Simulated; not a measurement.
# SiGe2C2: one candidate of a structure search

Aim: relax a trial structure of SiGe2C2 and see where it ends.

Method: DFT PBE, scalar-relativistic, plane waves, PAW.

**1. The starting structure**

It takes space group P4/mmm (No. 123, tetragonal). The conventional cell has a = 3.919 Å, b = 3.919 Å, c = 5.329 Å, α = 90.00°, β = 90.00°, γ = 90.00°. Around Si (site symmetry 4/mmm) lie 4 Ge at 1.96 Å. Ge (site symmetry mmm) has 2 Si at 1.96 Å and 4 C at 2.46 Å as nearest neighbours. Around C (site symmetry 4mm) lie 1 C at 2.36 Å and 4 Ge at 2.46 Å.

As a file:

```
Si Ge C
1.0
     3.91855    0.00000    0.00000
     0.00000    3.91855    0.00000
     0.00000    0.00000    5.32945
Si Ge C
1 2 2
Direct
  0.00000 0.00000 0.00000
  0.50000 0.00000 0.00000
  0.00000 0.50000 0.00000
  0.50000 0.50000 0.27849
  0.50000 0.50000 0.72151
```

Recipe of the guess: random cell by space group and Wyckoff sites (P4/mmm, No. 123). The dimensions are guesses.

**2. Probe: one point on a coarse mesh**

input.yaml reads:

```yaml
crystal:
  lattice:
    - [3.91855459, 0.0, 0.0]
    - [0.0, 3.91855459, 0.0]
    - [0.0, 0.0, 5.32945225]
  atoms:
    - { symbol: Si, position: [0.0, 0.0, 0.0] }
    - { symbol: Ge, position: [0.5, 0.0, 0.0] }
    - { symbol: Ge, position: [0.0, 0.5, 0.0] }
    - { symbol: C, position: [0.5, 0.5, 0.27849332] }
    - { symbol: C, position: [0.5, 0.5, 0.72150668] }
basis:
  ecutwfc: 420
kpoints:
  mp_grid: { grid: [4, 4, 4] }
hamiltonian:
  xc: pbe
scf:
  occupations: { method: gaussian, width: 0.1 }
  lower_state_search: "off"
output:
  forces: true
  stress: true
  eigenvalues: true
```

Launch:

```console
dft run input.yaml --threads 1 --pin off --max-ram 2560MiB --backend cpu --events-out ev --progress --plain --runs-dir out
```

Log (excerpt; [...] marks lines left out):

```text
Warning: RAYON_NUM_THREADS=1 ignored (pool sized by the plan → 1); use --threads N
[...]
Pseudopotentials: kind: paw
Pseudopotential: Si, paw, valence charge 4, recommended cutoff 420 eV (normal), Si.paw
Pseudopotential: Ge, paw, valence charge 14, recommended cutoff 420 eV (normal), Ge.paw
Pseudopotential: C, paw, valence charge 4, recommended cutoff 420 eV (normal), C.paw
Functional definition: PBE
[...]
Crystal: 5 atoms, lattice volume = 81.834 Å³
Basis set: ecut = 420 eV, 1609 PW (Γ), exchange–correlation on 54×54×72 points (8 copies of the dense FFT grid, shifted against one another)
Bands: 25, of which v1, the nominal top of the filled ones, is band 20 counted from 1 (19 counted from 0)
Symmetry: 16 space group operations
Space group: P4/mmm (ITA 123), of the structure as read, at distance tolerance 4.3e-5 Å
k-points: 18 of 64
[...]
SCF iter   1: F=—  HF=-9710.049146 eV  |F-HF|=—  |Δ(HF+E_count)|=         —  Δρ=1.44e-2  dr2=4.41e-1  ethr=1.77e-3  ⟨swp⟩=6.4  Hψ=2156  notcnv=0
[...]
SCF iter   7: F=-9709.965750 eV  HF=-9709.965750 eV  |F-HF|=6.45e-9  |Δ(HF+E_count)|=   1.27e-6  Δρ=7.71e-6  dr2=8.66e-8  ethr=2.50e-10  ⟨swp⟩=6.5  Hψ=2359  notcnv=0
[...]
SCF converged after 7 iterations
Free energy (F): -9709.965750 eV
[...]
E sigma→0 (E₀):  -9709.957552 eV
Entropy (-TS):   -0.016396 eV (-3.279 meV/atom)
Fermi energy:    7.222787 eV
[...]
--- Forces (eV/Å), atoms counted from 1 ---
  atom   1  Si    -0.00000000    -0.00000000    -0.00000000
  atom   2  Ge     0.00000000    -0.00000000     0.00000000
  atom   3  Ge     0.00000000    -0.00000000     0.00000000
  atom   4  C     -0.00000000     0.00000000     0.60674168
  atom   5  C      0.00000000     0.00000000    -0.60674168
[...]
--- Stress (GPa, compression-positive) ---
       72.580507      -0.000000      -0.000000
       -0.000000      72.580507       0.000000
       -0.000000       0.000000     -22.921145
  P = ⅓ Tr σ = 40.7466 GPa (407.466 kbar)
--- Band table (eV; the first three rows and the last of 18) ---
  k-point 0: bands = ["-18.1263", "-17.9255", "-17.8663", "-17.7362", "-17.7362", "-17.7039", "-17.6230", "-17.6230", "-17.5940", "-17.5844", "-8.1249", "-1.9463", "-1.1554", "0.5763", "0.5763", "1.6211", "4.0899", "5.4185", "6.8719", "6.8719", "7.2787", "7.2787", "10.1528", "10.4376", "11.4936"]
[...]
```

It took 1.8 s on 1 thread of AMD EPYC 7R43 (Zen 3), shared host; peak memory 0.4 GiB.

Read-out: pressure 40.7 GPa, largest force 0.61 eV/Å, gap on this mesh none (metal). A cheap, loose relaxation comes first.

**3. Coarse relaxation**

input.yaml: that of step 2 with these lines changed.

```diff
@@ -24 +24,6 @@
   eigenvalues: true
+relax:
+  adjacent_minimum: "off"
+  f_tol: 0.04
+  max_steps: 70
+  cell: { stress_tol: 0.4 }
```

Launch:

```console
dft run input.yaml --threads 1 --pin off --max-ram 2560MiB --backend cpu --events-out ev --progress --plain --runs-dir out
```

Log:

```text
Warning: RAYON_NUM_THREADS=1 ignored (pool sized by the plan → 1); use --threads N
Engine: dft, x86_64-unknown-linux-gnu
[... 5 set-up lines as earlier in the session ...]
  parameter kappa = 0.804
  parameter beta = 0.06672455060314922
  exchange = pbe_x(kappa = kappa, mu = beta*pi^2/3)
  correlation = pbe_c(beta = beta)
Crystal: 5 atoms, lattice volume = 81.834 Å³
Basis set: ecut = 420 eV, 1609 PW (Γ), exchange–correlation on 54×54×72 points (8 copies of the dense FFT grid, shifted against one another)
Bands: 25, of which v1, the nominal top of the filled ones, is band 20 counted from 1 (19 counted from 0)
[... 2 set-up lines as earlier in the session ...]
k-points: 18 of 64
Non-local potential: Si, projectors of the file, l = 0: 2, l = 1: 2, l = 2: 2
Non-local potential: Ge, projectors of the file, l = 0: 2, l = 1: 2, l = 2: 3, l = 3: 1
Non-local potential: C, projectors of the file, l = 0: 2, l = 1: 2, l = 2: 1
PAW form: soft (Blöchl's): semilocal exchange-correlation on the pseudo side does not see the compensation charge
PAW one-centre angular grid: Si, 110 points (default); XC on 64 Gauss nodes
PAW one-centre angular grid: Ge, 590 points (default); XC on 64 Gauss nodes
PAW one-centre angular grid: C, 110 points (default); XC on 64 Gauss nodes
Initial density: superposition of atomic densities (neutral atoms: chi_scale 0, normalization atom), corrected by the library's trained network
Initial wavefunctions: pseudopotential atomic-orbital guess
Functional: x = pbe(κ = 0.804, μ = 0.2195149727645171), c = pbe(β = 0.06672455060314922)
SCF iter   1: F=—  HF=-9710.049146 eV  |F-HF|=—  |Δ(HF+E_count)|=         —  Δρ=1.44e-2  dr2=4.41e-1  ethr=1.77e-3  ⟨swp⟩=6.4  Hψ=2156  notcnv=0
preconditioner: auto → LDOS  [metal: Δε(μ)=0.060 eV  Ē_g=18.002 eV  σ=0.100 eV  W_gap=0.33  n_scr=20 (ndim 8)  ℏωp=26.0 eV  f_vac=0.138  D(μ)=4.15/eV (n_scr^D=36)  β→1.0]
SCF iter   2: F=—  HF=-9709.967571 eV  |F-HF|=—  |Δ(HF+E_count)|=   8.16e-2  Δρ=4.91e-3  dr2=2.90e-2  ethr=1.10e-3  ⟨swp⟩=2.0  Hψ=666  notcnv=0  defer=6
SCF iter   3: F=—  HF=-9709.966908 eV  |F-HF|=—  |Δ(HF+E_count)|=   6.63e-4  Δρ=1.94e-3  dr2=4.80e-3  ethr=7.26e-5  ⟨swp⟩=3.0  Hψ=845  notcnv=0  defer=6
SCF iter   4: F=—  HF=-9709.965765 eV  |F-HF|=—  |Δ(HF+E_count)|=   1.14e-3  Δρ=7.21e-4  dr2=3.07e-4  ethr=1.20e-5  ⟨swp⟩=2.0  Hψ=803  notcnv=0  defer=6
SCF iter   5: F=—  HF=-9709.965545 eV  |F-HF|=—  |Δ(HF+E_count)|=   2.20e-4  Δρ=2.26e-4  dr2=4.22e-5  ethr=7.68e-7  ⟨swp⟩=2.0  Hψ=796  notcnv=0  defer=6
SCF iter   6: F=—  HF=-9709.965749 eV  |F-HF|=—  |Δ(HF+E_count)|=   2.04e-4  Δρ=6.31e-5  dr2=2.67e-6  ethr=1.06e-7  ⟨swp⟩=2.0  Hψ=802  notcnv=0  defer=6
SCF iter   7: F=-9709.965750 eV  HF=-9709.965750 eV  |F-HF|=6.47e-9  |Δ(HF+E_count)|=   1.27e-6  Δρ=7.71e-6  dr2=8.66e-8  ethr=2.50e-10  ⟨swp⟩=6.5  Hψ=2354  notcnv=0
SCF 1 converged in 7 iterations: F = -9709.965750 eV  dr2 = 8.66e-8
relax step   1: F+E_penalty+E_count = -9709.96575004 eV  Δ(F+E_penalty+E_count) = +0.000e0 eV  max|allowed force component| = 6.067e-1 eV/Å  Δτ_max = 0.0000 Å  P = +40.747 GPa  Ω = 81.834 Å³  (7 SCF iters, dr2 threshold 1.00e-7 eV, accepted)
Crystal: 5 atoms, lattice volume = 88.005 Å³
Basis set: ecut = 420 eV, 1697 PW (Γ), exchange–correlation on 54×54×72 points (8 copies of the dense FFT grid, shifted against one another)
Initial density: handed on by an earlier stage of this run
Initial wavefunctions: those handed on with the density
iter 1 solved again at ethr=3.42e-4 eV; its pass at ethr=3.10e-3 eV (dr2=1.37e-1 eV) is discarded
SCF iter   1: F=—  HF=-9713.169050 eV  |F-HF|=—  |Δ(HF+E_count)|=         —  Δρ=9.24e-3  dr2=1.38e-1  ethr=3.42e-4  ⟨swp⟩=1.0  Hψ=2803  notcnv=0
preconditioner: auto → LDOS  [metal: Δε(μ)=0.104 eV  Ē_g=17.443 eV  σ=0.100 eV  W_gap=0.45  n_scr=18 (ndim 8)  ℏωp=25.0 eV  f_vac=0.145  D(μ)=3.78/eV (n_scr^D=28)  β→1.0]
SCF iter   2: F=—  HF=-9713.133267 eV  |F-HF|=—  |Δ(HF+E_count)|=   3.58e-2  Δρ=1.89e-3  dr2=1.67e-3  ethr=3.42e-4  ⟨swp⟩=2.0  Hψ=702  notcnv=0
SCF iter   3: F=—  HF=-9713.133969 eV  |F-HF|=—  |Δ(HF+E_count)|=   7.02e-4  Δρ=3.65e-4  dr2=1.81e-4  ethr=4.18e-6  ⟨swp⟩=2.1  Hψ=684  notcnv=0
SCF iter   4: F=—  HF=-9713.134209 eV  |F-HF|=—  |Δ(HF+E_count)|=   2.40e-4  Δρ=1.99e-4  dr2=3.02e-5  ethr=4.53e-7  ⟨swp⟩=2.0  Hψ=790  notcnv=0
SCF iter   5: F=—  HF=-9713.134192 eV  |F-HF|=—  |Δ(HF+E_count)|=   1.65e-5  Δρ=4.00e-5  dr2=1.50e-6  ethr=7.54e-8  ⟨swp⟩=2.0  Hψ=790  notcnv=0
SCF iter   6: F=-9713.134192 eV  HF=-9713.134192 eV  |F-HF|=3.56e-8  |Δ(HF+E_count)|=   1.11e-8  Δρ=1.52e-5  dr2=2.00e-7  ethr=1.25e-9  ⟨swp⟩=7.0  Hψ=2161  notcnv=0
SCF 2 converged in 6 iterations: F = -9713.134192 eV  dr2 = 2.00e-7
relax step   2: F+E_penalty+E_count = -9713.13419216 eV  Δ(F+E_penalty+E_count) = -3.168e0 eV  max|allowed force component| = 9.000e-1 eV/Å  Δτ_max = 0.0065 Å  P = +19.974 GPa  Ω = 88.005 Å³  energy of the carried Pulay correction = -4.924e-3 eV  (6 SCF iters, dr2 threshold 5.00e-7 eV, accepted)
Crystal: 5 atoms, lattice volume = 89.952 Å³
Basis set: ecut = 420 eV, 1737 PW (Γ), exchange–correlation on 54×54×72 points (8 copies of the dense FFT grid, shifted against one another)
iter 1 solved again at ethr=1.01e-4 eV; its pass at ethr=3.10e-3 eV (dr2=4.05e-2 eV) is discarded
SCF iter   1: F=—  HF=-9715.308663 eV  |F-HF|=—  |Δ(HF+E_count)|=         —  Δρ=7.80e-3  dr2=4.13e-2  ethr=1.01e-4  ⟨swp⟩=1.3  Hψ=2799  notcnv=0
preconditioner: auto → LDOS  [metal: Δε(μ)=0.071 eV  Ē_g=17.440 eV  σ=0.100 eV  W_gap=0.38  n_scr=18 (ndim 8)  ℏωp=24.8 eV  f_vac=0.112  D(μ)=4.13/eV (n_scr^D=28)  β→1.0]
SCF iter   2: F=—  HF=-9715.300635 eV  |F-HF|=—  |Δ(HF+E_count)|=   8.03e-3  Δρ=2.56e-3  dr2=6.22e-3  ethr=1.01e-4  ⟨swp⟩=2.0  Hψ=638  notcnv=0
SCF iter   3: F=—  HF=-9715.299559 eV  |F-HF|=—  |Δ(HF+E_count)|=   1.08e-3  Δρ=6.72e-4  dr2=3.09e-4  ethr=1.56e-5  ⟨swp⟩=2.0  Hψ=586  notcnv=0
SCF iter   4: F=—  HF=-9715.299683 eV  |F-HF|=—  |Δ(HF+E_count)|=   1.23e-4  Δρ=1.44e-4  dr2=2.42e-5  ethr=7.72e-7  ⟨swp⟩=2.0  Hψ=606  notcnv=0
SCF iter   5: F=—  HF=-9715.299686 eV  |F-HF|=—  |Δ(HF+E_count)|=   3.14e-6  Δρ=3.35e-5  dr2=1.16e-6  ethr=6.05e-8  ⟨swp⟩=2.9  Hψ=822  notcnv=0
SCF iter   6: F=-9715.299685 eV  HF=-9715.299686 eV  |F-HF|=3.96e-7  |Δ(HF+E_count)|=   1.66e-8  Δρ=1.66e-5  dr2=2.47e-7  ethr=1.25e-9  ⟨swp⟩=6.3  Hψ=2023  notcnv=0
SCF 3 converged in 6 iterations: F = -9715.299685 eV  dr2 = 2.47e-7
relax step   3: F+E_penalty+E_count = -9715.29968533 eV  Δ(F+E_penalty+E_count) = -2.165e0 eV  max|allowed force component| = 2.242e0 eV/Å  Δτ_max = 0.0645 Å  P = +8.080 GPa  Ω = 89.952 Å³  energy of the carried Pulay correction = -6.405e-3 eV  (6 SCF iters, dr2 threshold 5.00e-7 eV, accepted)
[... from here on, the SCF cycles and remarks between the steps are left out ...]
relax step   4: F+E_penalty+E_count = -9717.48101612 eV  Δ(F+E_penalty+E_count) = -2.181e0 eV  max|allowed force component| = 4.632e0 eV/Å  Δτ_max = 0.1363 Å  P = +1.147 GPa  Ω = 89.407 Å³  energy of the carried Pulay correction = -5.993e-3 eV  (6 SCF iters, dr2 threshold 5.00e-7 eV, accepted)
relax step   5: F+E_penalty+E_count = -9719.78665944 eV  Δ(F+E_penalty+E_count) = -2.306e0 eV  max|allowed force component| = 3.310e-1 eV/Å  Δτ_max = 0.1834 Å  P = +4.460 GPa  Ω = 87.575 Å³  energy of the carried Pulay correction = -4.593e-3 eV  (9 SCF iters, dr2 threshold 5.00e-7 eV, accepted)
relax step   6: F+E_penalty+E_count = -9720.03878756 eV  Δ(F+E_penalty+E_count) = -2.521e-1 eV  max|allowed force component| = 2.993e0 eV/Å  Δτ_max = 0.0144 Å  P = +6.201 GPa  Ω = 84.707 Å³  energy of the carried Pulay correction = -2.338e-3 eV  (8 SCF iters, dr2 threshold 5.00e-7 eV, accepted)
relax step   7: F+E_penalty+E_count = -9720.06727721 eV  Δ(F+E_penalty+E_count) = -2.849e-2 eV  max|allowed force component| = 3.013e0 eV/Å  Δτ_max = 0.1239 Å  P = +1.185 GPa  Ω = 81.575 Å³  energy of the carried Pulay correction = +2.146e-4 eV  (7 SCF iters, dr2 threshold 5.00e-7 eV, accepted)
relax step   8: F+E_penalty+E_count = -9720.15504075 eV  Δ(F+E_penalty+E_count) = -8.776e-2 eV  max|allowed force component| = 1.203e-1 eV/Å  Δτ_max = 0.0775 Å  P = -3.808 GPa  Ω = 89.921 Å³  energy of the carried Pulay correction = -6.381e-3 eV  (8 SCF iters, dr2 threshold 5.00e-7 eV, accepted)
relax step   9: F+E_penalty+E_count = -9720.21455828 eV  Δ(F+E_penalty+E_count) = -5.952e-2 eV  max|allowed force component| = 1.739e-1 eV/Å  Δτ_max = 0.0038 Å  P = -0.216 GPa  Ω = 86.975 Å³  energy of the carried Pulay correction = -4.127e-3 eV  (7 SCF iters, dr2 threshold 5.00e-7 eV, accepted)
relax step  10: F+E_penalty+E_count = -9720.21843278 eV  Δ(F+E_penalty+E_count) = -3.874e-3 eV  max|allowed force component| = 2.177e-2 eV/Å  Δτ_max = 0.0092 Å  P = -0.104 GPa  Ω = 86.258 Å³  energy of the carried Pulay correction = -3.566e-3 eV  (6 SCF iters, dr2 threshold 5.00e-7 eV, accepted)
relax step  11: F+E_penalty+E_count = -9720.36050424 eV  Δ(F+E_penalty+E_count) = -1.421e-1 eV  max|allowed force component| = 8.250e-2 eV/Å  Δτ_max = 0.0000 Å  P = +1.778 GPa  Ω = 86.258 Å³  stress off target by 2.80e0 GPa  SCF on the basis re-selected at this cell (its energy is not comparable with the rows above)  (7 SCF iters)
relax step  12: F+E_penalty+E_count = -9720.37535524 eV  Δ(F+E_penalty+E_count) = -1.485e-2 eV  max|allowed force component| = 4.482e-3 eV/Å  Δτ_max = 0.0000 Å  P = +0.396 GPa  Ω = 87.705 Å³  energy of the carried Pulay correction = -1.370e-3 eV  (6 SCF iters, dr2 threshold 5.00e-7 eV, accepted)
relax step  13: F+E_penalty+E_count = -9720.37564478 eV  Δ(F+E_penalty+E_count) = -2.895e-4 eV  max|allowed force component| = 1.570e-2 eV/Å  Δτ_max = 0.0006 Å  P = +0.012 GPa  Ω = 88.176 Å³  energy of the carried Pulay correction = -1.848e-3 eV  (6 SCF iters, dr2 threshold 5.00e-7 eV, accepted)
iter 1 solved again at ethr=3.38e-7 eV; its pass at ethr=3.10e-3 eV (dr2=1.35e-4 eV) is discarded
SCF iter   1: F=—  HF=-9720.373554 eV  |F-HF|=—  |Δ(HF+E_count)|=         —  Δρ=5.45e-4  dr2=7.38e-6  ethr=3.38e-7  ⟨swp⟩=3.0  Hψ=3042  notcnv=0
preconditioner: auto → Kerker (q_TF=auto, 2.392 Å⁻¹)  [metal: Δε(μ)=0.106 eV  Ē_g=17.656 eV  σ=0.100 eV  W_gap=0.45  n_scr=18 (ndim 8)  ℏωp=25.0 eV  f_vac=0.000  D(μ)=2.57/eV (n_scr^D=18)]
SCF iter   2: F=—  HF=-9720.376572 eV  |F-HF|=—  |Δ(HF+E_count)|=   3.02e-3  Δρ=2.76e-4  dr2=1.55e-6  ethr=1.85e-8  ⟨swp⟩=2.1  Hψ=640  notcnv=0
SCF iter   3: F=—  HF=-9720.377506 eV  |F-HF|=—  |Δ(HF+E_count)|=   9.33e-4  Δρ=2.76e-5  dr2=4.14e-8  ethr=3.87e-9  ⟨swp⟩=2.0  Hψ=623  notcnv=0
SCF iter   4: F=—  HF=-9720.377515 eV  |F-HF|=—  |Δ(HF+E_count)|=   8.93e-6  Δρ=3.70e-6  dr2=1.21e-8  ethr=1.04e-10  ⟨swp⟩=2.0  Hψ=803  notcnv=0
SCF iter   5: F=—  HF=-9720.377515 eV  |F-HF|=—  |Δ(HF+E_count)|=   3.42e-8  Δρ=1.55e-6  dr2=5.36e-9  ethr=3.02e-11  ⟨swp⟩=2.0  Hψ=638  notcnv=0
SCF iter   6: F=-9720.377515 eV  HF=-9720.377515 eV  |F-HF|=4.91e-11  |Δ(HF+E_count)|=   2.04e-9  Δρ=4.84e-7  dr2=4.78e-10  ethr=8.00e-12  ⟨swp⟩=4.6  Hψ=1429  notcnv=0
SCF 14 converged in 6 iterations: F = -9720.377515 eV  dr2 = 4.78e-10
relax step  14: F+E_penalty+E_count = -9720.37751471 eV  Δ(F+E_penalty+E_count) = -1.870e-3 eV  max|allowed force component| = 1.676e-2 eV/Å  Δτ_max = 0.0000 Å  P = +0.011 GPa  Ω = 88.176 Å³  stress off target by 7.40e-2 GPa  SCF on the basis re-selected at this cell (its energy is not comparable with the rows above)  (6 SCF iters)
basis re-selected at this cell: Δ(F+E_penalty+E_count) = -1.870e-3 eV, ΔP = -0.001 GPa vs the last step (what re-selecting the basis moved, of the pressure what is left beyond the Pulay correction that the steps carried, after the strain that the cell walked since its last selection, with what the two solves' SCF thresholds leave and, on support functions, any second-order correction that the steps lacked; it is no measure of the basis error at this ecutwfc). This SCF's stress stands 7.40e-2 GPa from its target on what of the cell is left free (relax.cell.stress_tol is 4.00e-1 GPa) and its largest allowed force component is 1.68e-2 eV/Å (relax.f_tol is 4.00e-2 eV/Å): within both
SCF converged after 6 iterations
Free energy (F): -9720.377515 eV
Harris-Foulkes:  -9720.377515 eV  (|F-HF|=4.91e-11)
Internal energy: -9720.364667 eV  (E = F + TS)
E sigma→0 (E₀):  -9720.371091 eV
Entropy (-TS):   -0.012848 eV (-2.570 meV/atom)
Fermi energy:    6.539321 eV
--- Per-component energies (eV) ---
  E_band       = -345.245979
  E_kinetic    = 427.102179
  E_local      = -5456.870338  (includes V_loc(G=0)·N_el)
  E_nonlocal   = 913.556839
  E_hartree    = 2343.539705
  E_xc         = -297.366159
  E_vxc        = -287.848723  (∫ρ·V_xc dr)
  E_paw        = -4743.328734  (= ΣΔE_a)
  E_vpaw       = -628.267113  (= ΣTr[D̂ρ^β])
  E_aug_tail   = 0.000745  (compensation charges beyond the density's cutoff)
  E_ewald      = -2906.998904
  E_smearing   = -0.012848  (= −TS)
  E_closure    = 0.000000  (closes the sum)
  Σ components = -9720.377515   (vs F -9720.377515, Δ=0.00e0)
--- Forces (eV/Å), atoms counted from 1 ---
  atom   1  Si     0.00000000    -0.00000000     0.00000000
  atom   2  Ge     0.00000000     0.00000000     0.00000000
  atom   3  Ge    -0.00000000    -0.00000000     0.00000000
  atom   4  C      0.00000000     0.00000000     0.01676014
  atom   5  C     -0.00000000    -0.00000000    -0.01676014
  max |Σ_I F_I| component: 9.47e-30 eV/Å
--- Stress (GPa, compression-positive) ---
        0.053346      -0.000000       0.000000
       -0.000000       0.053346       0.000000
        0.000000       0.000000      -0.073976
  P = ⅓ Tr σ = 0.0109 GPa (0.109 kbar)
--- Band table (eV; the first three rows and the last of 18) ---
  k-point 0: bands = ["-18.3648", "-18.3489", "-18.3489", "-18.3440", "-18.2755", "-18.2722", "-18.2378", "-18.2378", "-18.2319", "-18.2121", "-7.5868", "-4.4203", "-0.1994", "1.3051", "1.3051", "1.9619", "2.5684", "4.4258", "4.4258", "6.7526", "6.9760", "9.5722", "10.4146", "10.4146", "10.6224"]
  k-point 1: bands = ["-18.3635", "-18.3496", "-18.3496", "-18.3426", "-18.2749", "-18.2722", "-18.2383", "-18.2383", "-18.2314", "-18.2121", "-7.3393", "-4.7147", "-0.0230", "1.0781", "1.6555", "1.6555", "3.4586", "4.2910", "4.2910", "5.8479", "7.2030", "8.1765", "8.1765", "8.2145", "12.0649"]
  k-point 2: bands = ["-18.3621", "-18.3502", "-18.3502", "-18.3412", "-18.2744", "-18.2721", "-18.2388", "-18.2388", "-18.2310", "-18.2121", "-7.0032", "-5.1240", "0.1758", "0.9343", "2.1792", "2.1792", "2.9602", "3.9055", "3.9055", "6.6643", "6.9203", "7.2220", "7.3557", "7.3557", "11.4899"]
  k-point 17: bands = ["-18.3580", "-18.3524", "-18.3524", "-18.3431", "-18.2576", "-18.2576", "-18.2470", "-18.2317", "-18.2312", "-18.2312", "-6.9029", "-2.1843", "-2.1843", "-2.0947", "-0.9898", "2.6099", "2.6099", "5.3636", "5.9070", "8.6080", "8.6080", "8.7829", "9.1358", "10.1989", "10.1989"]
--- Relaxed structure (12 steps of the walk, 12 accepted, 2 SCFs on fresh bases) ---
  F+E_penalty+E_count = -9720.37751471 eV   max|allowed force component| = 1.676e-2 eV/Å   (the final SCF, on the basis selected at the relaxed cell)
  cell:  # Å, volume = 88.1765 Å³
    - [4.67096710741761, 1.0484046173055905e-33, -3.530963560174716e-34]
    - [-3.422253414002705e-34, 4.67096710741761, 4.56045823249914e-34]
    - [3.0069115360044237e-33, 6.202476915913928e-34, 4.041467287918885]
  atoms:
    - { symbol: Si, position: [-6.260003816580883e-34, 2.5750422191919795e-36, -4.882462759592622e-19] }
    - { symbol: Ge, position: [0.5, -2.2254136420171936e-36, -4.882462759592622e-19] }
    - { symbol: Ge, position: [-7.308319583028726e-34, 0.5, -4.882462759592622e-19] }
    - { symbol: C, position: [0.5, 0.5, 0.3395385717408814] }
    - { symbol: C, position: [0.5, 0.5, 0.6604614282591187] }
```

Run time: 26 s. Hardware: 1 thread of AMD EPYC 7R43 (Zen 3), shared host; peak memory 0.41 GiB.

Step by step:

| step | energy from step 1 (eV/cell) | largest force component (eV/Å) | pressure (GPa) | volume (Å³) |
| --- | --- | --- | --- | --- |
| 1 | 0.0000 | 0.6067 | 40.75 | 81.83 |
| 2 | -3.1684 | 0.9000 | 19.97 | 88.00 |
| 3 | -5.3339 | 2.2422 | 8.08 | 89.95 |
| 4 | -7.5153 | 4.6320 | 1.15 | 89.41 |
| 5 | -9.8209 | 0.3310 | 4.46 | 87.58 |
| 6 | -10.0730 | 2.9931 | 6.20 | 84.71 |
| 7 | -10.1015 | 3.0128 | 1.18 | 81.58 |
| 8 | -10.1893 | 0.1203 | -3.81 | 89.92 |
| 9 | -10.2488 | 0.1739 | -0.22 | 86.98 |
| 10 | -10.2527 | 0.0218 | -0.10 | 86.26 |
| 11 | -10.3948 | 0.0825 | 1.78 | 86.26 |
| 12 | -10.4096 | 0.0045 | 0.40 | 87.70 |
| 13 | -10.4099 | 0.0157 | 0.01 | 88.18 |
| 14 | -10.4118 | 0.0168 | 0.01 | 88.18 |

Step 1 is the start. Steps 11, 14 each repeat the geometry before them on a plane-wave basis chosen anew, so the energy can jump there without any move.

|  | before | after | change |
| --- | --- | --- | --- |
| a (Å) | 3.919 | 4.671 | +19.2 % |
| b (Å) | 3.919 | 4.671 | +19.2 % |
| c (Å) | 5.329 | 4.041 | -24.2 % |
| volume (Å³/atom) | 16.37 | 17.64 | +7.8 % |
| shortest distance (Å) | 1.959 | 1.297 | -33.8 % |
| space group (0.01 Å) | P4/mmm | P4/mmm | same |

The run keeps the 16 symmetry operations of the start, so it could not have lowered the symmetry.

(Part 1 of 2 ends here.)
